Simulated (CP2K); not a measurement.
# CH7NOSi (SMILES CO[SiH2]N) at PBE/TZV2P-MOLOPT-PBE-GTH (core potential)

Aim: the energy change on altering one bond length of CH7NOSi at PBE/TZV2P-MOLOPT-PBE-GTH (core potential), from 2 runs. 

The calculation is run with CP2K 2026.2.

## 1. The system as given

CH7NOSi has 11 atoms, charge 0, and is taken as a singlet. As SMILES, `CO[SiH2]N`. Geometry: relaxed at PBE0-D4/def2-TZVP. This is one conformer, not always the lowest.

Bond lengths: C1–O2 1.407 Å, O2–Si3 1.648 Å, Si3–N4 1.701 Å, C1–H5 1.097 Å, C1–H6 1.091 Å, C1–H7 1.097 Å, Si3–H8 1.488 Å, Si3–H9 1.488 Å, N4–H10 1.007 Å, N4–H11 1.007 Å. Some angles: C1–O2–Si3 122.1°, O2–Si3–N4 112.5°, O2–C1–H5 111.7°, O2–C1–H6 108.5°, O2–C1–H7 111.7°, O2–Si3–H8 108.4°, O2–Si3–H9 108.6°, N4–Si3–H8 108.4°, N4–Si3–H9 108.2°, Si3–N4–H10 120.7°.

## 2. A single-point energy at PBE/TZV2P-MOLOPT-PBE-GTH (core potential)

File calc.inp:

```
&GLOBAL
    PROJECT calc
    RUN_TYPE ENERGY
    PRINT_LEVEL MEDIUM
&END

&FORCE_EVAL
    METHOD Quickstep
    &DFT
        BASIS_SET_FILE_NAME BASIS_MOLOPT_UZH
        POTENTIAL_FILE_NAME POTENTIAL_UZH
        CHARGE 0
        MULTIPLICITY 1
        &QS
            METHOD GPW
            EPS_DEFAULT 1.0E-10
        &END
        &MGRID
            CUTOFF 400
            REL_CUTOFF 50
            NGRIDS 4
        &END
        &POISSON
            PERIODIC NONE
            POISSON_SOLVER MULTIPOLE
        &END
        &SCF
            SCF_GUESS ATOMIC
            EPS_SCF 1.0E-06
            MAX_SCF 40
            &OT ON
                MINIMIZER DIIS
                PRECONDITIONER FULL_ALL
            &END
            &OUTER_SCF
                EPS_SCF 1.0E-06
                MAX_SCF 10
            &END
        &END
        &XC
            &XC_FUNCTIONAL PBE
            &END
        &END
        &PRINT
            &MOMENTS
                PERIODIC F
                REFERENCE COM
                MAX_MOMENT 1
            &END
            &MO_CUBES
                NLUMO 3
                NHOMO -1
                WRITE_CUBE F
            &END
            &HIRSHFELD OFF
            &END
        &END
    &END
    &SUBSYS
        &CELL
            ABC [angstrom] 10.4 12 10.5
            PERIODIC NONE
        &END
        &COORD
            C      4.358150     7.891000     5.922500
            O      4.402850     6.687800     5.195200
            Si     5.547250     5.536400     5.476600
            N      5.358150     4.172200     4.478600
            H      5.271850     8.482000     5.784600
            H      3.511950     8.480300     5.564700
            H      4.222750     7.710900     6.996100
            H      5.435350     5.099200     6.894600
            H      6.888050     6.124100     5.210200
            H      4.610050     3.518000     4.639000
            H      5.607050     4.211100     3.503900
        &END
        &KIND C
            BASIS_SET TZV2P-MOLOPT-PBE-GTH-q4
            POTENTIAL GTH-PBE-q4
        &END
        &KIND O
            BASIS_SET TZV2P-MOLOPT-PBE-GTH-q6
            POTENTIAL GTH-PBE-q6
        &END
        &KIND Si
            BASIS_SET TZV2P-MOLOPT-PBE-GTH-q4
            POTENTIAL GTH-PBE-q4
        &END
        &KIND N
            BASIS_SET TZV2P-MOLOPT-PBE-GTH-q5
            POTENTIAL GTH-PBE-q5
        &END
        &KIND H
            BASIS_SET TZV2P-MOLOPT-PBE-GTH-q1
            POTENTIAL GTH-PBE-q1
        &END
    &END
&END
```

Command:

```console
$ OMP_NUM_THREADS=1 cp2k.psmp -i calc.inp -o calc.out
```

What it wrote:

```text
CP2K| version string:                                       CP2K version 2026.2
[...]
 GLOBAL| Method name                                                        CP2K
[...]
 GLOBAL| Run type                                                         ENERGY
[...]
 DFT| Spin restricted Kohn-Sham (RKS) calculation                            RKS
 DFT| Multiplicity                                                             1
[...]
 DFT| Charge                                                                   0
[...]
 FUNCTIONAL| PBE:
 QS| Method:                                                                 GPW
[...]
 QS| Density cutoff [a.u.]:                                                200.0
[...]
 QS| Relative density cutoff [a.u.]:                                        25.0
[...]
                             - Atoms:                                         11
[...]
                             - Spherical basis functions:                    214
[...]
 Number of electrons:                                                         26
[...]
     1 OT DIIS     0.15E+00    1.4     0.11365035       -36.2654721102 -3.63E+01
[...]
    36 OT DIIS     0.15E+00    1.5     0.00000096       -39.7948411905 -2.56E-10
  *** SCF run converged in    36 steps ***
[...]
  Overlap energy of the core charge distribution:               0.00000110306212
  Self energy of the core charge distribution:                -99.82341472557522
  Core Hamiltonian energy:                                     29.34519763860765
  Hartree energy:                                              42.28112540050596
  Exchange-correlation energy:                                -11.59775060706301
  Total energy:                                               -39.79484119046250
[...]
                     Mulliken Population Analysis
 #  Atom  Element  Kind  Atomic population                           Net charge
       1     C        1          3.616936                              0.383064
       2     O        2          6.552634                             -0.552634
       3     Si       3          3.405134                              0.594866
       4     N        4          5.263134                             -0.263134
       5     H        5          1.033453                             -0.033453
       6     H        5          0.991285                              0.008715
       7     H        5          1.034670                             -0.034670
       8     H        5          1.110155                             -0.110155
       9     H        5          1.109917                             -0.109917
      10     H        5          0.941411                              0.058589
      11     H        5          0.941273                              0.058727
 # Total charge                             26.000000                 -0.000000
[...]
  Dipole moment [Debye]
    X= -0.3962507E+00 Y=  0.3933110E-01 Z= -0.2987331E+00  Total=      0.4977982
[...]
 HOMO - LUMO gap [eV] :    6.190811
 ENERGY| Total FORCE_EVAL ( QS ) energy [hartree]            -39.794841190462499
[...]
```

It took 56 s on 1 thread of Arm Neoverse V2, shared host; peak memory 0.96 GiB.

## 3. The distorted shape

File mol.inp:

```
&GLOBAL
    PROJECT mol
    RUN_TYPE ENERGY
    PRINT_LEVEL MEDIUM
&END GLOBAL

&FORCE_EVAL
    METHOD QS
    &DFT
        BASIS_SET_FILE_NAME BASIS_MOLOPT_UZH
        POTENTIAL_FILE_NAME POTENTIAL_UZH
        &QS
            METHOD GPW
            EPS_DEFAULT 1.0E-10
        &END QS
        # plane-wave cutoff in Ry
        &MGRID
            CUTOFF 400
            REL_CUTOFF 50
            NGRIDS 4
        &END MGRID
        &POISSON
            PERIODIC NONE
            POISSON_SOLVER MULTIPOLE
        &END POISSON
        # self-consistent field
        &SCF
            SCF_GUESS ATOMIC
            EPS_SCF 1.0E-06
            MAX_SCF 100
            ADDED_MOS 3
            &DIAGONALIZATION
                ALGORITHM STANDARD
            &END DIAGONALIZATION
            &MIXING
                METHOD BROYDEN_MIXING
                ALPHA 0.3
                NBUFFER 8
            &END MIXING
        &END SCF
        &XC
            &XC_FUNCTIONAL PBE
            &END XC_FUNCTIONAL
        &END XC
        # extra output
        &PRINT
            &MOMENTS
                PERIODIC F
                REFERENCE COM
                MAX_MOMENT 1
            &END MOMENTS
            &MO ON
                ENERGIES T
                OCCUPATION_NUMBERS T
                NDIGITS 6
                &EACH
                    QS_SCF 0
                &END EACH
                ADD_LAST NUMERIC
            &END MO
            &HIRSHFELD OFF
            &END HIRSHFELD
        &END PRINT
    &END DFT
    # structure
    &SUBSYS
        &CELL
            ABC 10.4 12 11
            PERIODIC NONE
        &END CELL
        &COORD
            SCALED T
            C    0.41905288   0.65758333   0.58328886
            O    0.42335096   0.55731667   0.51717068
            Si   0.53338942   0.46136667   0.54275250
            N    0.51520673   0.34768333   0.45202523
            H    0.50690865   0.70683333   0.57075250
            H    0.33768750   0.70669167   0.55076159
            H    0.40603365   0.64257500   0.68088886
            H    0.52262981   0.42493333   0.67166159
            H    0.66231250   0.51034167   0.51853432
            H    0.44327404   0.29316667   0.46660705
            H    0.55110587   0.35254583   0.31911114
        &END COORD
        &KIND C
            BASIS_SET TZV2P-MOLOPT-PBE-GTH-q4
            POTENTIAL GTH-PBE-q4
        &END KIND
        &KIND O
            BASIS_SET TZV2P-MOLOPT-PBE-GTH-q6
            POTENTIAL GTH-PBE-q6
        &END KIND
        &KIND Si
            BASIS_SET TZV2P-MOLOPT-PBE-GTH-q4
            POTENTIAL GTH-PBE-q4
        &END KIND
        &KIND N
            BASIS_SET TZV2P-MOLOPT-PBE-GTH-q5
            POTENTIAL GTH-PBE-q5
        &END KIND
        &KIND H
            BASIS_SET TZV2P-MOLOPT-PBE-GTH-q1
            POTENTIAL GTH-PBE-q1
        &END KIND
    &END SUBSYS
&END FORCE_EVAL
```

Command:

```console
$ OMP_NUM_THREADS=1 cp2k.psmp mol.inp > mol.out
```

What it wrote, shortened:

```text
CP2K| version string:                                       CP2K version 2026.2
[...]
 GLOBAL| Method name                                                        CP2K
[...]
 GLOBAL| Run type                                                         ENERGY
[...]
 DFT| Spin restricted Kohn-Sham (RKS) calculation                            RKS
 DFT| Multiplicity                                                             1
[...]
 DFT| Charge                                                                   0
[...]
 FUNCTIONAL| PBE:
 QS| Method:                                                                 GPW
[...]
 QS| Density cutoff [a.u.]:                                                200.0
[...]
 QS| Relative density cutoff [a.u.]:                                        25.0
[...]
                             - Atoms:                                         11
[...]
                             - Spherical basis functions:                    214
[...]
 Number of electrons:                                                         26
[...]
     1 NoMix/Diag. 0.30E+00    1.6     0.81516808       -39.1993848347 -3.92E+01
[...]
    25 Broy./Diag. 0.30E+00    1.9     0.00000061       -39.7146570924 -9.26E-07
  *** SCF run converged in    25 steps ***
[...]
  Overlap energy of the core charge distribution:               0.00000098728261
  Self energy of the core charge distribution:                -99.82341472557522
  Core Hamiltonian energy:                                     28.97636765449853
  Hartree energy:                                              42.58853502367742
  Exchange-correlation energy:                                -11.45614603228017
  Total energy:                                               -39.71465709239682
[...]
                     Mulliken Population Analysis
 #  Atom  Element  Kind  Atomic population                           Net charge
       1     C        1          3.617808                              0.382192
       2     O        2          6.550277                             -0.550277
       3     Si       3          3.418351                              0.581649
       4     N        4          5.426137                             -0.426137
[...]
  Dipole moment [Debye]
    X= -0.3201229E+00 Y=  0.7990057E-01 Z= -0.3925230E+00  Total=      0.5127739
 ENERGY| Total FORCE_EVAL ( QS ) energy [hartree]            -39.714657092396820
[...]
```

Wall time 51 s (1 thread of Arm Neoverse V2, shared host); peak memory 1.8 GiB.

## 4. What came out

At PBE/TZV2P-MOLOPT-PBE-GTH (core potential):

| quantity | value |
| --- | --- |
| first shape: total energy | -39.79484 Eh |
| first shape: dipole moment | 0.50 D |
| first shape: HOMO energy | -6.37 eV |
| first shape: LUMO energy | -0.17 eV |
| first shape: HOMO–LUMO gap | 6.19 eV |
| distorted shape: total energy | -39.71466 Eh |
| distorted shape: dipole moment | 0.51 D |
| distorted shape: HOMO energy | -6.20 eV |
| distorted shape: LUMO energy | -2.52 eV |
| distorted shape: HOMO–LUMO gap | 3.69 eV |
| energy change with the N4–H11 bond stretched from 1.007 to 1.510 Å | 2.182 eV |

**Reading.** One bond (distorted shape) is far stretched, which a spin-restricted single reference describes badly; a broken-symmetry solution may lie lower. With the N4–H11 bond stretched from 1.007 to 1.510 Å the energy rises by 2.18 eV (211 kJ/mol). The first shape isn't relaxed at this level, so the change isn't measured from a minimum. A restricted reference can't describe the breaking bond well at this length.
